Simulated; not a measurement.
# ScIn: the cost of one run

Computed with an electronic-structure code (DFT PBE, scalar-relativistic, plane waves, PAW, unless a step's input says otherwise).

### Step 1. The structure to begin with

It takes space group F-43m (No. 216, cubic). Conventional cell: a = 5.826 Å, b = 5.826 Å, c = 5.826 Å, α = 90.00°, β = 90.00°, γ = 90.00°. Sc (site symmetry -43m) has 4 In at 2.52 Å as nearest neighbours. Around In (site symmetry -43m) lie 4 Sc at 2.52 Å.

As a file:

```
Sc In
1.0
     0.00000    2.91277    2.91277
     2.91277    0.00000    2.91277
     2.91277    2.91277    0.00000
Sc In
1 1
Direct
  0.75000 0.75000 0.75000
  0.00000 0.00000 0.00000
```

A structure generator made this guess: species swapped into a database cell of CdTe (F-43m, No. 216), with In on the Cd sites and Sc on the Te sites. Lengths come from tabulated atomic sizes and are only a guess.

### Step 2. A first look at the guess

Input file input.yaml:

```yaml
crystal:
  lattice:
    - [0.0, 2.91277094, 2.91277094]
    - [2.91277094, 0.0, 2.91277094]
    - [2.91277094, 2.91277094, 0.0]
  atoms:
    - { symbol: Sc, position: [0.75, 0.75, 0.75] }
    - { symbol: In, position: [0.0, 0.0, 0.0] }
basis:
  ecutwfc: 420
kpoints:
  mp_grid: { grid: [6, 6, 6] }
hamiltonian:
  xc: pbe
scf:
  occupations: { method: gaussian, width: 0.1 }
  lower_state_search: "off"
output:
  forces: true
  stress: true
  eigenvalues: true
```

The run is started by

```
> dft run input.yaml --threads 1 --pin off --max-ram 2560MiB --backend cpu --events-out ev --progress --plain --runs-dir out
```

Q: Estimate wall time and peak memory on 1 thread of Arm Neoverse V1, shared host.

About 1.6 s, with a peak of 0.3 GiB.
